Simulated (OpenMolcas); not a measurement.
# doublet C3H8Si+ at UB3LYP/6-31G(d) (spherical functions)

Aim: a single-point energy of doublet C3H8Si+. 

Program for the calculation: OpenMolcas 26.06.

### 1 The structure to begin with

C3H8Si+ has 12 atoms, charge +1, and is taken as a doublet. SMILES of the parent species: `CC(C)[SiH]`. The coordinates come from a PBE0-D4/def2-TZVP relaxation. This is one conformer, not always the lowest. That shape belongs to the parent species and isn't relaxed for this state.

Bond lengths: C1–C2 1.513 Å, C2–C3 1.532 Å, C2–Si4 1.900 Å, C1–H5 1.093 Å, C1–H6 1.093 Å, C1–H7 1.096 Å, C2–H8 1.091 Å, C3–H9 1.089 Å, C3–H10 1.146 Å, C3–H11 1.090 Å, Si4–H12 1.529 Å. Some angles: C1–C2–C3 114.4°, C1–C2–Si4 122.7°, C3–C2–Si4 84.0°, C1–C2–H8 111.2°, C3–C2–H8 110.2°, Si4–C2–H8 111.4°, C2–C1–H5 111.1°, C2–C1–H6 110.7°, C2–C1–H7 112.0°, C2–C3–H9 112.0°.

### 2 The energy at UB3LYP/6-31G(d) (spherical functions)

calc.input

```
* C3H8Si Kohn-Sham DFT

&GATEWAY
 BasLib=$CurrDir
 Coord
 12
 bohr
 C     -0.47828968     1.71398160    -2.00840093
 C      0.18443727    -0.82448751    -0.86965196
 C      1.49269467    -0.67557709     1.70850139
 Si    -2.20908984    -2.84536063     0.88363594
 H     -1.58755892     1.48815932    -3.73504369
 H     -1.60740104     2.83251049    -0.68861620
 H      1.20980266     2.80888891    -2.49897383
 H      1.31184788    -1.95473270    -2.17394093
 H      1.41805048     1.22057410     2.50388712
 H      0.53800503    -1.91032414     3.20988880
 H      3.41567997    -1.41257028     1.71681618
 H     -3.54285854    -0.54537496     2.01633777
 Basis=6-31Gs
 Group=NoSym

&SEWARD
 GridInput
 Grid=UltraFine
 End of Grid

&SCF
 UHF
 Charge=1
 Spin=2
 KSDFT=B3LYP
 Thresholds=1e-10 1e-07 1e-07 1e-05
 PrOrbitals=1 1
```

The basis set 6-31G* is read from a file made from the Basis Set Exchange's data (not shown).

On the command line:

```
$ export MOLCAS_MEM=1860
$ pymolcas calc.input > calc.log
```

What it wrote:

```text
--- Start Module: gateway ---

                                              &GATEWAY

                       available to each process: 1.9 GB of memory, 1 thread

 Basis Set     1 Label: C.6-31GS
 Basis set is read from library:.
 basistype.tbl is not found

 Basis Set     2 Label: SI.6-31GS
 Basis set is read from library:.
 basistype.tbl is not found

 Basis Set     3 Label: H.6-31GS
 Basis set is read from library:.
 basistype.tbl is not found

++    Symmetry information:
      ---------------------

                    Character Table for C1

                             E
                    a        1  x, y, xy, Rz, z, xz, Ry, yz, Rx, I
--

++    Basis set information:
      ----------------------

      Basis set label: C.6-31GS.........

      Electronic valence basis set:
      ------------------
      Associated Effective Charge   6.000000 au
      Associated Actual Charge      6.000000 au
      Nuclear Model: Point charge

      Shell  nPrim  nBasis  Cartesian Spherical Contaminant
         s      10       3        X
         p       4       2        X
         d       1       1                 X

      Basis set label: SI.6-31GS.........

      Electronic valence basis set:
      ------------------
      Associated Effective Charge  14.000000 au
      Associated Actual Charge     14.000000 au
      Nuclear Model: Point charge

      Shell  nPrim  nBasis  Cartesian Spherical Contaminant
         s      16       4        X
         p      10       3        X
         d       1       1                 X

      Basis set label: H.6-31GS.........

      Electronic valence basis set:
      ------------------
      Associated Effective Charge   1.000000 au
      Associated Actual Charge      1.000000 au
      Nuclear Model: Point charge

      Shell  nPrim  nBasis  Cartesian Spherical Contaminant
         s       4       2        X
--

++    Molecular structure info:
      -------------------------

                    ************************************************
                    **** Cartesian Coordinates / bohr, angstrom ****
                    ************************************************

     Center  Label                x              y              z                     x              y              z
        1      C1              -0.478290       1.713982      -2.008401             -0.253100       0.907000      -1.062800
        2      C2               0.184437      -0.824488      -0.869652              0.097600      -0.436300      -0.460200
        3      C3               1.492695      -0.675577       1.708501              0.789900      -0.357500       0.904100
[... 8 lines of this table left out ...]
       12      H12             -3.542859      -0.545375       2.016338             -1.874800      -0.288600       1.067000

                    ***************************************
                    *    InterNuclear Distances / bohr    *
                    ***************************************

               1 C1            2 C2            3 C3            4 SI4           5 H5            6 H6
    1 C1       0.000000
    2 C2       2.860032        0.000000
    3 C3       4.838402        2.894924        0.000000
    4 SI4      5.669846        3.589835        4.369390        0.000000
[... 7 lines of this table left out ...]
   12 H12      5.540288        4.722243        5.046634        2.889963        6.406001        4.740557

               7 H7            8 H8            9 H9           10 H10          11 H11          12 H12
    7 H7       0.000000
    8 H8       4.775788        0.000000
    9 H9       5.253069        5.654726        0.000000
   10 H10      7.437298        5.439341        3.327979        0.000000
   11 H11      6.360778        4.456236        3.397566        3.279945        0.000000
   12 H12      7.363893        6.566041        5.288374        4.465546        7.018761        0.000000

                    *******************************************
                    *    InterNuclear Distances / angstrom    *
                    *******************************************

               1 C1            2 C2            3 C3            4 SI4           5 H5            6 H6
    1 C1       0.000000
    2 C2       1.513464        0.000000
    3 C3       2.560372        1.531928        0.000000
    4 SI4      3.000353        1.899659        2.312182        0.000000
[... 7 lines of this table left out ...]
   12 H12      2.931794        2.498903        2.670564        1.529303        3.389910        2.508595

               7 H7            8 H8            9 H9           10 H10          11 H11          12 H12
    7 H7       0.000000
    8 H8       2.527238        0.000000
    9 H9       2.779804        2.992352        0.000000
   10 H10      3.935648        2.878375        1.761090        0.000000
   11 H11      3.365979        2.358139        1.797914        1.735672        0.000000
   12 H12      3.896804        3.474599        2.798487        2.363065        3.714168        0.000000

[... 84 lines left out ...]
      Nuclear repulsion energy =  159.99097302
[... 62 lines left out ...]
++ Convergence information
                               UHF B3LYP      iterations: Energy and convergence statistics
[... 27 lines left out ...]
       Convergence after  21 Iterations
[... 3 lines left out ...]
 *                                             SCF/KS-DFT Program, Final results                                             *
 *                                                       Final Results                                                       *
[... 47 lines left out ...]
      Molecular orbitals for symmetry species 1: a

          Orbital            1         2         3         4         5         6         7         8         9        10
          Energy          -66.3967  -10.4118  -10.4090  -10.3558   -5.5512   -3.9143   -3.9063   -3.9044   -1.0166   -0.8989
          Occ. No.          1.0000    1.0000    1.0000    1.0000    1.0000    1.0000    1.0000    1.0000    1.0000    1.0000

          Orbital           11        12        13        14        15        16        17        18        19        20
          Energy           -0.7920   -0.7306   -0.6667   -0.6163   -0.6031   -0.5871   -0.5587   -0.5430   -0.4953   -0.3837
          Occ. No.          1.0000    1.0000    1.0000    1.0000    1.0000    1.0000    1.0000    1.0000    1.0000    0.0000

          Orbital           21        22        23        24        25        26        27        28        29        30
          Energy           -0.2732   -0.1655   -0.1079   -0.0785   -0.0587   -0.0495   -0.0286   -0.0063    0.0085    0.0156
          Occ. No.          0.0000    0.0000    0.0000    0.0000    0.0000    0.0000    0.0000    0.0000    0.0000    0.0000

          Orbital           31        32        33        34
          Energy            0.0366    0.0453    0.0584    0.1094
          Occ. No.          0.0000    0.0000    0.0000    0.0000

--

++    Molecular charges:
      ------------------

      Mulliken charges per centre and basis function type
      ---------------------------------------------------

                            C1                      C2                      C3                      SI4                     H5                      H6
                     alpha        beta       alpha        beta       alpha        beta       alpha        beta       alpha        beta       alpha        beta
      1s           1.6591      1.6614      1.6490      1.6282      1.6911      1.6926      2.8809      2.7269      0.3942      0.3901      0.4050      0.4053
      2px          0.5571      0.5559      0.5491      0.4406      0.5386      0.5453      1.2000      1.1991      0.0000      0.0000      0.0000      0.0000
      2pz          0.5438      0.5424      0.4649      0.4591      0.4744      0.4515      1.2816      1.2568      0.0000      0.0000      0.0000      0.0000
[... 9 lines of this table left out ...]
      Charge           -0.4734                 -0.2444                 -0.5562                  0.6455                  0.2157                  0.1896

                            H7                      H8                      H9                      H10                     H11                     H12
                     alpha        beta       alpha        beta       alpha        beta       alpha        beta       alpha        beta       alpha        beta
      1s           0.4016      0.3638      0.3749      0.3834      0.3645      0.3664      0.4102      0.4110      0.3642      0.3572      0.5338      0.4459
      2px          0.0000      0.0000      0.0000      0.0000      0.0000      0.0000      0.0000      0.0000      0.0000      0.0000      0.0000      0.0000
      2pz          0.0000      0.0000      0.0000      0.0000      0.0000      0.0000      0.0000      0.0000      0.0000      0.0000      0.0000      0.0000
[... 9 lines of this table left out ...]
      Charge            0.2347                  0.2418                  0.2690                  0.1788                  0.2786                  0.0203

      Total electronic charge=   39.000000

      Total            charge=    1.000000
--

++    Molecular orbitals:
      -------------------

      Title: Natural orbitals

      Molecular orbitals for symmetry species 1: a

          Orbital            1         2         3         4         5         6         7         8         9        10
          Energy          -66.3982  -10.3969  -10.4043  -10.3541   -5.3471   -3.9815   -3.6547   -3.9898   -0.7728   -0.8754
          Occ. No.          2.0000    2.0000    2.0000    2.0000    2.0000    2.0000    2.0000    2.0000    2.0000    2.0000

          Orbital           11        12        13        14        15        16        17        18        19        20
          Energy           -0.8308   -0.8151   -0.5903   -0.7397   -0.6516   -0.7590   -0.6535   -0.5953   -0.5973   -0.4342
          Occ. No.          2.0000    2.0000    2.0000    2.0000    2.0000    1.9999    1.9999    1.9998    1.9984    1.0000

          Orbital           21        22        23        24        25        26        27        28        29        30
          Energy           -0.0168    0.1569   -0.0778    0.3220    0.1909    0.2957    0.2240    0.3738    0.4620    0.5249
          Occ. No.          0.0016    0.0002    0.0001    0.0001    0.0000    0.0000    0.0000    0.0000    0.0000    0.0000

          Orbital           31        32        33        34        35        36        37        38        39        40
          Energy            0.4583    0.4890    0.6141    0.4992    1.2044    0.6346    1.5273    1.3018    0.1666    0.2739
          Occ. No.          0.0000    0.0000    0.0000    0.0000    0.0000    0.0000    0.0000    0.0000    0.0000    0.0000

          Orbital           41        42        43        44        45        46        47        48        49        50
          Energy            0.3837    0.4419    0.3447    0.4462    0.3813    0.4867    0.3441    0.3604    0.4111    0.5530
          Occ. No.          0.0000    0.0000    0.0000    0.0000    0.0000    0.0000    0.0000    0.0000    0.0000    0.0000

          Orbital           51        52        53        54        55        56        57        58        59        60
          Energy            1.1761    0.9942    0.4525    1.6933    0.5600    1.5001    0.5897    0.5869    1.9966    1.0739
          Occ. No.          0.0000    0.0000    0.0000    0.0000    0.0000    0.0000    0.0000    0.0000    0.0000    0.0000

          Orbital           61        62        63        64        65        66        67        68        69        70
          Energy            1.8072    1.5971    1.6400    0.6994    0.9332    1.0046    0.5130    1.5866    2.0659    1.4145
          Occ. No.          0.0000    0.0000    0.0000    0.0000    0.0000    0.0000    0.0000    0.0000    0.0000    0.0000

          Orbital           71        72
          Energy            1.8741    1.4093
          Occ. No.          0.0000    0.0000

--

++    Molecular properties:
      ---------------------

      Charge (e):
                      =    1.0000
      Dipole Moment (debye):
      Origin of the operator (angstrom)=   -0.3398   -0.5472    0.0811
                   X= -2.2742E-01               Y= -1.4022E+00               Z=  9.6956E-01           Total=  1.7199E+00
      Center of Charge (angstrom)
                     X=   -0.38710448               Y=   -0.83911493               Z=    0.28295298
      Quadrupole Moment (debye*angstrom):
      Origin of the operator (angstrom)=   -0.3398   -0.5472    0.0811
                  XX= -2.4129E+01              XY=  3.3584E+00              XZ=  6.1513E-01              YY= -2.4417E+01
                  YZ= -2.6989E+00              ZZ= -2.6209E+01
      In traceless form (debye*angstrom)
                  XX=  1.1837E+00              XY=  5.0376E+00              XZ=  9.2270E-01              YY=  7.5232E-01
                  YZ= -4.0484E+00              ZZ= -1.9360E+00
--

--- Stop Module: scf /rc=_RC_ALL_IS_WELL_ ---
--- Module scf spent 47 seconds ---

.##################.
.# Happy landing! #.
.##################.

    Timing: Wall=48.49 User=43.27 System=5.18
```

Wall time 49 s (1 thread of Intel Xeon 6975P-C (Granite Rapids), shared host); peak memory 0.43 GiB.

### 3 What came out

At UB3LYP/6-31G* (spherical functions):

| quantity | value |
| --- | --- |
| total energy | -408.25779 Eh |
| HOMO energy (highest over α and β) | -13.13 eV |
| LUMO energy (lowest over α and β) | -10.44 eV |
| ⟨S²⟩ | 0.754 |
